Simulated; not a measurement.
# Th²⁺ in [Hg] 5f1 6p5.5 6d1.5: an all-electron calculation

Wanted: eigenvalues, radial structure and energy terms of the thorium ion Th2+.

Method: Dirac Kohn-Sham, PBE, spin-unpolarised, spherical densities, finite nucleus; open shells are shared between the two j in proportion to 2j + 1. Code: a radial shooting solver on a logarithmic mesh, Libxc functionals.

### 1 What is computed

```
element            : thorium (Z = 90)
charge             : +2
electrons          : 88
configuration      : [Hg] 5f1 6p5.5 6d1.5
nuclear rms radius : 5.7848 fm
```

In the logs a row gives level, spin channel, occupation and eigenvalue; Etot, Ekin, Encl (electron-nucleus), Eh (Hartree) and Exc are energies, all in hartree; err is the last residual, it the number of iterations.

### 2 The calculation

Settings of this run:

```text
Z 90
configuration [Hg] 5f1 6p5.5 6d1.5
relativity Dirac
functional pbe,pbe
spin unpolarised
j_filling average
nucleus finite rms 5.7848 fm
c 137.035999084
```

Started as:

```bash
> python run_ks.py task.json out
```

This one command runs every case of the session in turn.

Output:

```text
1s1/2   1   2.0000       -4030.46969939
2s1/2   1   2.0000        -746.93655558
2p1/2   1   2.0000        -720.40683712
2p3/2   1   4.0000        -594.26010174
3s1/2   1   2.0000        -187.43179611
3p1/2   1   2.0000        -175.22942601
3p3/2   1   4.0000        -146.33857260
3d3/2   1   4.0000        -126.60964319
3d5/2   1   6.0000        -120.67942468
4s1/2   1   2.0000         -47.37747415
4p1/2   1   2.0000         -41.88910209
4p3/2   1   4.0000         -34.44428723
4d3/2   1   4.0000         -25.59030851
4d5/2   1   6.0000         -24.21287003
4f5/2   1   6.0000         -12.59985518
4f7/2   1   8.0000         -12.24875197
5s1/2   1   2.0000         -10.70318102
5p1/2   1   2.0000          -8.61107567
5p3/2   1   4.0000          -6.90921371
5d3/2   1   4.0000          -3.83979331
5d5/2   1   6.0000          -3.59036791
5f5/2   1   0.4286          -0.54990155
5f7/2   1   0.5714          -0.52714018
6s1/2   1   2.0000          -2.08287049
6p1/2   1   1.8333          -1.48795115
6p3/2   1   3.6667          -1.20769713
6d3/2   1   0.6000          -0.53746538
6d5/2   1   0.9000          -0.51444172
Etot -26521.057342085962
Ekin 32070.166024631817
Encl -68027.84005446623
Eh 9895.753445684275
Exc -459.1367579358305
err 2.3338161403779466e-09
it 14
```

Residual by iteration: 1.9e+01, 9.8e+00, 1.2e+00, 3.1e-01, 1.1e-01, 3.8e-02, 2.8e-03, 2.2e-04, 9.8e-05, 4.7e-05, 2.7e-06, 8.7e-08, 2.3e-09, 2.3e-09.

### 3 Radial structure

Sizes of the orbitals, from the radial functions (bohr):

```csv
level,occupation,energy (eV),<r>,outermost maximum (interpolated),90 % within,nodes
1s1/2,2,-109675,0.01411,0.00845,0.0261,0
2s1/2,2,-20325,0.05847,0.0502,0.0924,1
2p1/2,2,-19603.3,0.04746,0.0360,0.0801,0
2p3/2,4,-16170.6,0.05741,0.0447,0.0933,0
3s1/2,2,-5100.3,0.1521,0.142,0.225,2
3p1/2,2,-4768.2,0.1430,0.131,0.216,1
3p3/2,4,-3982.1,0.1610,0.148,0.241,1
3d3/2,4,-3445.2,0.1390,0.114,0.216,0
3d5/2,6,-3283.9,0.1443,0.119,0.223,0
4s1/2,2,-1289.2,0.3317,0.316,0.475,3
4p1/2,2,-1139.9,0.3303,0.312,0.479,2
4p3/2,4,-937.28,0.3663,0.345,0.529,2
4d3/2,4,-696.35,0.3643,0.334,0.540,1
4d5/2,6,-658.87,0.3752,0.344,0.556,1
4f5/2,6,-342.86,0.3677,0.294,0.572,0
4f7/2,8,-333.31,0.3732,0.299,0.580,0
5s1/2,2,-291.25,0.6987,0.661,0.987,4
5p1/2,2,-234.32,0.7293,0.682,1.04,3
5p3/2,4,-188.01,0.8087,0.754,1.15,3
5d3/2,4,-104.49,0.9162,0.822,1.34,2
5d5/2,6,-97.699,0.9450,0.846,1.38,2
6s1/2,2,-56.678,1.550,1.42,2.20,5
6p1/2,1.83333,-40.489,1.733,1.56,2.49,4
6p3/2,3.66667,-32.863,1.952,1.75,2.80,4
5f5/2,0.428571,-14.964,1.604,1.16,2.62,1
6d3/2,0.6,-14.625,2.770,2.33,4.12,3
5f7/2,0.571429,-14.344,1.647,1.18,2.70,1
6d5/2,0.9,-13.999,2.870,2.42,4.27,3
```

Radial density 4πr²ρ:

```csv
r (bohr),4πr²ρ (e/bohr)
0.000650,11.26
0.00103,21.33
0.00164,38.62
0.00262,65.37
0.00416,99.76
0.00662,130.1
0.0105,136.7
0.0167,122.4
0.0266,137.3
0.0423,173.1
0.0673,143.9
0.107,162.0
0.170,125.1
0.271,114.7
0.431,73.90
0.685,36.28
1.09,16.98
1.73,7.402
2.73,2.000
4.35,0.2006
```

Slater integrals of the outer shells (eV):

```csv
integral,shells,value
F0,"6d5/2, 6d5/2",8.555
F2,"6d5/2, 6d5/2",4.580
F4,"6d5/2, 6d5/2",3.066
F0,"6d5/2, 5f7/2",10.195
F2,"6d5/2, 5f7/2",3.864
F4,"6d5/2, 5f7/2",2.203
G1,"6d5/2, 5f7/2",2.863
G3,"6d5/2, 5f7/2",2.034
G5,"6d5/2, 5f7/2",1.502
F0,"6d5/2, 6d3/2",8.704
```

X-ray form factor f at sin θ/λ (1/Å): 0.05: 86.85, 0.15: 79.67, 0.25: 70.98, 0.4: 60.14, 0.6: 49.16, 1: 34.42, 1.5: 23.46.

### 4 What came out

```
                        quantity                   value
                    total energy     -26521.0573 hartree
exchange-correlation share of it                  1.73 %
                            −T/E                  1.2092
          highest occupied level       6d5/2, -13.999 eV
    most extended occupied level  6d5/2, <r> = 2.87 bohr
 radius at density 0.001 e/bohr³               4.26 bohr
    maxima of the radial density                       4
```

What this shows: The radial density shows 4 maxima for 6 occupied principal shells; where shells overlap, one shows as a shoulder or not at all. Relativity lifts −T/E to 1.209. This is not the tabulated ground configuration, so its levels and sizes aren't those of the ground state, and no measured value stands beside it.

The run behind this needed 0.28 s on one thread (processor not recorded).
